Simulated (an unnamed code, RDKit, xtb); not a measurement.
**C4H9BrSi: which of the isomers drawn lies lowest?**

Which of a sample of isomers of C4H9BrSi is the most stable in the gas at 298.15 K, and what are its properties? The sample is small against all isomers, and the most stable one of this formula need not be in it.

The funnel: GFN2-xTB relaxations, single points with a density functional, relaxations at PBE0-D3(BJ)/def2-SVP, harmonic vibrations (at GFN2-xTB), and a last energy at a higher level. All values are calculated.

### 1 Possible bonding patterns

Isomers were taken from a list of plausible structures; this is a sample, not all of them. That gives 5 candidates.

```
label                SMILES     spin
 c643      C=CC[Si@@H](C)Br  singlet
 c723       C=C[Si](C)(C)Br  singlet
 c729      C=C[Si@@H](C)CBr  singlet
 c860         C=CC[SiH2]CBr  singlet
 c967  C=C[C@@H](Br)[SiH2]C  singlet
```

Candidates are built by distance geometry, with a force field where one applies, in up to four conformers (letters a to d).

### 2 First filter: tight binding

All 18 starts are relaxed the same way. One of them, c723a (taken from a list of positional isomers, embedded by distance geometry and MMFF94), in full:

Contents of start.xyz:

```xyz
15
c723a
C     -0.562171     1.676358     2.334635
C      0.274207     1.041102     1.481125
C      0.268694     2.706493    -1.016726
C     -1.428022     0.151038    -0.900170
Br     1.852355    -0.182500    -1.073276
Si     0.152826     1.019888    -0.349219
H     -1.467255     2.240972     2.000701
H     -0.384386     1.603201     3.448321
H      1.121559     0.488831     1.913870
H     -0.513973     3.368940    -0.744623
H      1.256117     3.194911    -0.798993
H      0.295753     2.677719    -2.145899
H     -1.511100    -0.814175    -0.446695
H     -2.328347     0.725584    -0.539818
H     -1.437827     0.100157    -1.964900
```

Command:

```bash
$ xtb start.xyz --gfn 2 --opt
```

The program printed, shortened:

```text
* xtb version 6.7.1
[...]
          :  # basis functions                  45          :
[...]
          :  # electrons                        36          :
[...]
          :  Hamiltonian                  GFN2-xTB          :
[...]
          :  net charge                          0          :
          :  unpaired electrons                  0          :
[...]
   *** convergence criteria satisfied after 15 iterations ***
[...]
   *** GEOMETRY OPTIMIZATION CONVERGED AFTER 6 ITERATIONS ***
[...]
   *** convergence criteria satisfied after 3 iterations ***
[...]
         ::                     SUMMARY                     ::
         :::::::::::::::::::::::::::::::::::::::::::::::::::::
         :: total energy             -18.957464906372 Eh    ::
         :: gradient norm              0.000954164590 Eh/a0 ::
         :: HOMO-LUMO gap              4.202460265844 eV    ::
         ::.................................................::
         :: SCC energy               -19.210576330334 Eh    ::
         :: -> isotropic ES            0.026935218458 Eh    ::
         :: -> anisotropic ES          0.000880509691 Eh    ::
         :: -> anisotropic XC         -0.001342685922 Eh    ::
         :: -> dispersion             -0.010976893116 Eh    ::
         :: repulsion energy           0.253111423961 Eh    ::
         :: add. restraining           0.000000000000 Eh    ::
         :: total charge               0.000000000000 e     ::
         :::::::::::::::::::::::::::::::::::::::::::::::::::::
[...]
        18        2.0000           -0.4043520             -11.0030 (HOMO)
        19                         -0.2499144              -6.8005 (LUMO)
[...]
     #   Z          covCN         q      C6AA      α(0)
     1   6          2.851    -0.074    29.833     8.952
     2   6          2.783    -0.132    31.346     9.171
     3   6          3.650    -0.195    24.707     7.140
     4   6          3.650    -0.195    24.709     7.140
     5  35          0.827    -0.264   192.177    22.351
     6  14          3.472     0.530   101.064    19.524
     7   1          0.926     0.027     2.632     2.537
     8   1          0.926     0.039     2.462     2.454
     9   1          0.925     0.045     2.384     2.414
    10   1          0.925     0.028     2.617     2.530
    11   1          0.925     0.040     2.448     2.447
    12   1          0.925     0.042     2.425     2.435
    13   1          0.925     0.040     2.454     2.450
    14   1          0.925     0.028     2.618     2.530
[...]
     #   Z sym  total        # sym  WBO       # sym  WBO       # sym  WBO
 ---------------------------------------------------------------------------
     1   6      3.991 --     2      1.999     7      0.982     8      0.974
     2   6      3.977 --     1      1.999     9      0.971     6      0.881
     3   6      3.984 --    10      0.990    11      0.986    12      0.985
                             6      0.889
     4   6      3.984 --    14      0.990    13      0.986    15      0.985
                             6      0.889
     5  35      1.151 --     6      1.017
     6  14      3.762 --     5      1.017     3      0.889     4      0.889
                             2      0.881
     7   1      0.999 --     1      0.982
     8   1      0.997 --     1      0.974
     9   1      0.998 --     2      0.971
    10   1      0.999 --     3      0.990
[...]
molecular dipole:
                 x           y           z       tot (Debye)
 q only:       -0.650       0.461       0.255
   full:       -1.793       1.266       0.718       5.871
molecular quadrupole (traceless):
[...]
          | TOTAL ENERGY              -18.957464906372 Eh   |
          | GRADIENT NORM               0.000954164590 Eh/α |
          | HOMO-LUMO GAP               4.202460265844 eV   |
           -------------------------------------------------
[...]
```

### 3 The minima found

18 of the 18 relaxations converged. 18 distinct structures remain:

```
label  start          SMILES after     spin  energy (kcal/mol)
c643b  drawn      C=CC[Si@@H](C)Br  singlet                0.0
c643a  drawn      C=CC[Si@@H](C)Br  singlet                0.1
c643c  drawn      C=CC[Si@@H](C)Br  singlet                0.3
c643d  drawn      C=CC[Si@@H](C)Br  singlet                1.3
c723a  drawn       C=C[Si](C)(C)Br  singlet                9.7
c723b  drawn       C=C[Si](C)(C)Br  singlet                9.8
c967a  drawn  C=C[C@@H](Br)[SiH2]C  singlet               31.0
c967b  drawn  C=C[C@@H](Br)[SiH2]C  singlet               31.0
c967c  drawn  C=C[C@@H](Br)[SiH2]C  singlet               31.0
c967d  drawn  C=C[C@@H](Br)[SiH2]C  singlet               32.7
c860a  drawn         C=CC[SiH2]CBr  singlet               32.8
c860c  drawn         C=CC[SiH2]CBr  singlet               33.2
c860b  drawn         C=CC[SiH2]CBr  singlet               33.4
c860d  drawn         C=CC[SiH2]CBr  singlet               33.4
c729c  drawn      C=C[Si@@H](C)CBr  singlet               40.9
c729a  drawn      C=C[Si@@H](C)CBr  singlet               41.1
c729d  drawn      C=C[Si@@H](C)CBr  singlet               41.3
c729b  drawn      C=C[Si@@H](C)CBr  singlet               41.4
```

### 4 Screening with a density functional

A choice of the minima (the low ones first, few conformers of a pattern, up to a cap) and the lowest that fell apart get a single point at r2SCAN-D4/def2-SVP on the tight-binding geometry, and one at HF/STO-3G for comparison. Some singlets are also tried as triplets at the same geometry (label ending in t). Within 40 kcal/mol but not screened, among others: c643c, c643d, c967c, c967d, c860b, c860d. The first, c643b:

Contents of input.yaml:

```yaml
crystal:
  periodic: [false, false, false]
  atoms:
    - symbol: C
      position_ang: [2.126641, -0.204840, -2.363854]
    - symbol: C
      position_ang: [1.706824, 0.282029, -1.210605]
    - symbol: C
      position_ang: [0.382494, 0.929607, -1.003353]
    - symbol: C
      position_ang: [-0.244086, -0.709623, 1.619176]
    - symbol: Br
      position_ang: [-2.762610, 0.829170, 0.071163]
    - symbol: Si
      position_ang: [-0.817907, -0.262089, -0.127776]
    - symbol: H
      position_ang: [1.527374, -0.135700, -3.257426]
    - symbol: H
      position_ang: [3.086010, -0.681243, -2.469284]
    - symbol: H
      position_ang: [2.327776, 0.199306, -0.327826]
    - symbol: H
      position_ang: [0.501726, 1.833745, -0.401578]
    - symbol: H
      position_ang: [-0.040499, 1.229173, -1.963812]
    - symbol: H
      position_ang: [-1.126978, -1.431260, -0.944669]
    - symbol: H
      position_ang: [-0.994482, -1.300842, 2.137481]
    - symbol: H
      position_ang: [-0.059292, 0.180104, 2.217650]
    - symbol: H
      position_ang: [0.673547, -1.289683, 1.592131]
basis:
  gaussian:
    orbitals: def2-SVP
hamiltonian:
  xc: {name: r2SCAN}
  dispersion: d4
scf:
  lower_state_search: off
output: {orbitals: {seedname: orbitals}}
```

Command:

```bash
$ dft run input.yaml --threads 2 --pin off --max-ram 5220MiB --events-out events.jsonl --progress --plain --runs-dir runs
```

The program printed, shortened:

```text
Warning: RAYON_NUM_THREADS=2 ignored (pool sized by the plan → 2); use --threads N
Functional definition: r2SCAN
  name "r2SCAN"
[...]
1695 factors; their error is unknown
[...]
mean field -82202.28869389 eV, -3020.8783907881 hartree, gradient 7.5e-6 eV, S^2 0.000000; 0 other end points of the search recorded, 0 dependent functions left out
reference -82202.28870514 eV, -3020.8783912015 hartree; 41, 41 occupied and 110, 110 virtual orbitals, 1695 factors
Total energy: -82202.38716823 eV, -3020.8820096534 hartree
Checks for a lower state left out: stability, starts, cluster_reference, orbital_swaps, neighbouring_geometries, increment
```

Wall time 2.9 s (2 threads of Arm Neoverse V2, shared host); peak memory 0.2 GiB.

Relative energies in kcal/mol, each column from its lowest structure that stays in one piece:

```
 label                SMILES     spin  GFN2-xTB  HF/STO-3G  r2SCAN-D4/def2-SVP
 c723b       C=C[Si](C)(C)Br  singlet       9.8        0.0                 0.0
 c723a       C=C[Si](C)(C)Br  singlet       9.7        0.3                 0.2
 c643a      C=CC[Si@@H](C)Br  singlet       0.1        9.6                 7.0
 c643b      C=CC[Si@@H](C)Br  singlet       0.0        9.6                 7.5
 c967a  C=C[C@@H](Br)[SiH2]C  singlet      31.0       46.2                44.2
 c967b  C=C[C@@H](Br)[SiH2]C  singlet      31.0       46.1                44.3
 c860a         C=CC[SiH2]CBr  singlet      32.8       46.3                46.2
 c860c         C=CC[SiH2]CBr  singlet      33.2       46.3                47.8
c723bt       C=C[Si](C)(C)Br  triplet         –          –                90.6
c643at      C=CC[Si@@H](C)Br  triplet         –          –               102.3
```

Measured from c723b, GFN2-xTB misplaces c860c by 24 kcal/mol against r2SCAN-D4/def2-SVP, so minima dropped on its energies alone could hide the lowest isomer.

### 5 Relaxing the best candidates

3 candidates are relaxed at PBE0-D3(BJ)/def2-SVP (chosen among the lowest in one piece, one conformer a pattern). The first, c723b:

Contents of input.yaml:

```yaml
basis:
  gaussian:
    orbitals: def2-SVP
crystal:
  periodic: [false, false, false]
  atoms:
    - {symbol: C, position_ang: [1.545768, 2.279296, 2.235662]}
    - {symbol: C, position_ang: [1.212377, 1.520816, 1.203141]}
    - {symbol: C, position_ang: [-1.742957, 0.772120, 2.012742]}
    - {symbol: C, position_ang: [-0.326999, -0.632802, -0.441738]}
    - {symbol: Br, position_ang: [0.649775, -1.443154, 2.644276]}
    - {symbol: Si, position_ang: [-0.107230, 0.174317, 1.259433]}
    - {symbol: H, position_ang: [2.310609, 3.037925, 2.174050]}
    - {symbol: H, position_ang: [1.072894, 2.171796, 3.198813]}
    - {symbol: H, position_ang: [1.731267, 1.668417, 0.263770]}
    - {symbol: H, position_ang: [-1.592484, 1.160028, 3.016480]}
    - {symbol: H, position_ang: [-2.186451, 1.562947, 1.415451]}
    - {symbol: H, position_ang: [-2.463500, -0.039038, 2.080670]}
    - {symbol: H, position_ang: [-0.713446, 0.077866, -1.166055]}
    - {symbol: H, position_ang: [-1.020626, -1.467964, -0.394738]}
    - {symbol: H, position_ang: [0.617420, -1.013785, -0.821097]}
hamiltonian:
  xc: pbe0
  dispersion: d3bj
relax:
  f_tol: 0.006
scf:
  lower_state_search: "off"
```

Command:

```bash
$ dft run input.yaml --threads 2 --pin off --max-ram 5220MiB --events-out events.jsonl --progress --plain --runs-dir runs
```

The program printed, shortened:

```text
Warning: RAYON_NUM_THREADS=2 ignored (pool sized by the plan → 2); use --threads N
[...]
Functional definition: PBE0
  name "PBE0"
[...]
1652 factors; integrals over basis functions are off by at most 3.0e-4 eV
[...]
mean field -82189.57948383 eV, -3020.4113359328 hartree, gradient 3.9e-6 eV, S^2 0.000000; 0 other end points of the search recorded, 0 dependent functions left out
[...]
reference -82189.57951624 eV, -3020.4113371241 hartree; 41, 41 occupied and 110, 110 virtual orbitals, 1652 factors
relax step   1: F+E_penalty+E_count = -82189.94893232 eV  Δ(F+E_penalty+E_count) = +0.000e0 eV  max|allowed force component| = 7.457e-1 eV/Å  Δτ_max = 0.0000 Å  (16 SCF iters, accepted)
[...]
relax step   6: F+E_penalty+E_count = -82190.02058920 eV  Δ(F+E_penalty+E_count) = -1.655e-3 eV  max|allowed force component| = 8.102e-2 eV/Å  Δτ_max = 0.0647 Å  (20 SCF iters, accepted)
[...]
Atom 6 at     2.110031     3.168437     1.983859 Å, force     0.000902     0.000832     0.000138 eV/Å
Atom 7 at     0.340568     2.819185     2.425861 Å, force    -0.001214     0.001777     0.001223 eV/Å
Atom 8 at     2.324393     0.968945     0.947962 Å, force     0.000271    -0.000504    -0.000113 eV/Å
Atom 9 at    -1.362427     0.934003     3.216532 Å, force     0.000263     0.000478     0.000252 eV/Å
Atom 10 at    -1.949250     1.588693     1.658668 Å, force    -0.000291     0.000162    -0.000144 eV/Å
Atom 11 at    -2.367535    -0.075206     2.148062 Å, force     0.000815     0.000654     0.000199 eV/Å
Atom 12 at    -0.725518     0.392245    -1.045311 Å, force     0.000154    -0.000205     0.000129 eV/Å
Atom 13 at    -1.164230    -1.252117    -0.495806 Å, force    -0.000117    -0.000368     0.000063 eV/Å
Atom 14 at     0.523150    -0.878544    -0.930115 Å, force     0.000869    -0.000818    -0.000320 eV/Å
Dipole moment:    -0.169667     0.420629    -0.231360 e Å
Checks for a lower state left out: stability, starts, cluster_reference, orbital_swaps, neighbouring_geometries, increment
```

Run time: 84 s. Hardware: 2 threads of Arm Neoverse V2, shared host; peak memory 0.42 GiB.

Energy change by step (eV): 0.0000, -0.0612, -0.0600, -0.0690, -0.0700, -0.0717, -0.0728, -0.0793, -0.0844, -0.0958, -0.1112, -0.1144, -0.1206, -0.1230, -0.1263, -0.1268, -0.1272, -0.1274, -0.1274, -0.1274.

After the run. Bond lengths: C1–C2 1.338 Å, C2–Si6 1.865 Å, C3–Si6 1.869 Å, C4–Si6 1.870 Å, Br5–Si6 2.255 Å, C1–H7 1.096 Å, C1–H8 1.096 Å, C2–H9 1.098 Å, C3–H10 1.100 Å, C3–H11 1.102 Å, C3–H12 1.100 Å, C4–H13 1.102 Å, C4–H14 1.100 Å, C4–H15 1.100 Å. Some angles: C1–C2–Si6 123.9°, C2–Si6–C3 111.7°, C2–Si6–C4 111.1°, C2–Si6–Br5 106.9°, C3–Si6–C4 112.3°, C3–Si6–Br5 107.8°, C4–Si6–Br5 106.8°, C1–C2–H9 118.2°, Si6–C2–H9 117.9°, C2–C1–H7 122.2°.

### 6 The relaxed candidates

```
label     spin  r2SCAN-D4/def2-SVP (kcal/mol)  PBE0-D3(BJ)/def2-SVP, relaxed (kcal/mol)  time
c723b  singlet                            0.0                                       0.0  84 s
c643a  singlet                            7.0                                       7.5  39 s
c967a  singlet                           44.2                                      45.3  49 s
```

c723b: Bond lengths: C1–C2 1.338 Å, C2–Si6 1.865 Å, C3–Si6 1.869 Å, C4–Si6 1.870 Å, Br5–Si6 2.255 Å, C1–H7 1.096 Å, C1–H8 1.096 Å, C2–H9 1.098 Å, C3–H10 1.100 Å, C3–H11 1.102 Å, C3–H12 1.100 Å, C4–H13 1.102 Å, C4–H14 1.100 Å, C4–H15 1.100 Å. Some angles: C1–C2–Si6 123.9°, C2–Si6–C3 111.7°, C2–Si6–C4 111.1°, C2–Si6–Br5 106.9°, C3–Si6–C4 112.3°, C3–Si6–Br5 107.8°, C4–Si6–Br5 106.8°, C1–C2–H9 118.2°, Si6–C2–H9 117.9°, C2–C1–H7 122.2°.

c643a: Bond lengths: C1–C2 1.336 Å, C2–C3 1.492 Å, C3–Si6 1.888 Å, C4–Si6 1.865 Å, Br5–Si6 2.246 Å, C1–H7 1.095 Å, C1–H8 1.093 Å, C2–H9 1.097 Å, C3–H10 1.103 Å, C3–H11 1.105 Å, Si6–H12 1.493 Å, C4–H13 1.102 Å, C4–H14 1.100 Å, C4–H15 1.100 Å. Some angles: C1–C2–C3 125.5°, C2–C3–Si6 112.4°, C3–Si6–C4 111.7°, C3–Si6–Br5 108.0°, C4–Si6–Br5 108.8°, C1–C2–H9 118.7°, C3–C2–H9 115.7°, C2–C1–H7 121.7°, C2–C1–H8 121.2°, C2–C3–H10 111.3°.

c967a: Bond lengths: C1–C2 1.335 Å, C2–C3 1.485 Å, C3–Br5 1.976 Å, C3–Si6 1.909 Å, C4–Si6 1.873 Å, C1–H7 1.093 Å, C1–H8 1.095 Å, C2–H9 1.097 Å, C3–H10 1.100 Å, Si6–H11 1.498 Å, Si6–H12 1.494 Å, C4–H13 1.101 Å, C4–H14 1.100 Å, C4–H15 1.101 Å. Some angles: C1–C2–C3 124.2°, C2–C3–Br5 110.2°, C2–C3–Si6 113.8°, Br5–C3–Si6 107.0°, C3–Si6–C4 110.8°, C1–C2–H9 119.6°, C3–C2–H9 116.2°, C2–C1–H7 121.2°, C2–C1–H8 121.6°, C2–C3–H10 110.9°.

### 7 Harmonic analysis of the finalists

The lowest few go on as finalists. In this search the thermal terms come from GFN2-xTB at its own nearest minimum. The first, c723b:

Contents of start.xyz:

```xyz
15
c723b
C      1.267180     2.468694     1.957382
C      1.362939     1.259654     1.392251
C     -1.572822     0.685657     2.165654
C     -0.385245    -0.475700    -0.457691
Br     0.628979    -1.813253     2.405917
Si    -0.043796     0.038093     1.307635
H      2.110031     3.168437     1.983859
H      0.340568     2.819185     2.425861
H      2.324393     0.968945     0.947962
H     -1.362427     0.934003     3.216532
H     -1.949250     1.588693     1.658668
H     -2.367535    -0.075206     2.148062
H     -0.725518     0.392245    -1.045311
H     -1.164230    -1.252117    -0.495806
H      0.523150    -0.878544    -0.930115
```

Command:

```bash
$ xtb start.xyz --gfn 2 --ohess tight
```

The program printed, shortened:

```text
* xtb version 6.7.1
[...]
          :  # basis functions                  45          :
[...]
          :  # electrons                        36          :
[...]
          :  Hamiltonian                  GFN2-xTB          :
[...]
          :  net charge                          0          :
          :  unpaired electrons                  0          :
[...]
   *** convergence criteria satisfied after 14 iterations ***
[...]
   *** GEOMETRY OPTIMIZATION CONVERGED AFTER 16 ITERATIONS ***
[...]
   *** convergence criteria satisfied after 3 iterations ***
[...]
         ::                     SUMMARY                     ::
         :::::::::::::::::::::::::::::::::::::::::::::::::::::
         :: total energy             -18.957811041480 Eh    ::
         :: gradient norm              0.000096109555 Eh/a0 ::
         :: HOMO-LUMO gap              4.239851235969 eV    ::
         ::.................................................::
         :: SCC energy               -19.211010688396 Eh    ::
         :: -> isotropic ES            0.026705229913 Eh    ::
         :: -> anisotropic ES          0.000921659562 Eh    ::
         :: -> anisotropic XC         -0.001397994701 Eh    ::
         :: -> dispersion             -0.011007600831 Eh    ::
         :: repulsion energy           0.253199646917 Eh    ::
         :: add. restraining           0.000000000000 Eh    ::
         :: total charge               0.000000000000 e     ::
         :::::::::::::::::::::::::::::::::::::::::::::::::::::
[...]
        18        2.0000           -0.4041349             -10.9971 (HOMO)
        19                         -0.2483234              -6.7572 (LUMO)
[...]
molecular dipole:
                 x           y           z       tot (Debye)
 q only:       -0.258       0.691      -0.418
   full:       -0.724       1.895      -1.062       5.820
molecular quadrupole (traceless):
[...]
          | TOTAL ENERGY              -18.957811041520 Eh   |
          | TOTAL ENTHALPY            -18.830365652898 Eh   |
          | TOTAL FREE ENERGY         -18.877704446528 Eh   |
          | GRADIENT NORM               0.000096166947 Eh/α |
[...]
```

### 8 Zero-point energy and free-energy terms

As xtb prints them, at 298.15 K, with its own treatment of low modes:

```
label                SMILES     spin  lowest mode (cm⁻¹)  zero-point (kcal/mol)  G − E (kcal/mol)
c723b       C=C[Si](C)(C)Br  singlet                  40                   73.1              50.3
c643a      C=CC[Si@@H](C)Br  singlet                  37                   72.5              50.1
c967a  C=C[C@@H](Br)[SiH2]C  singlet                  50                   70.3              48.1
```

[end of part 1 of 2]
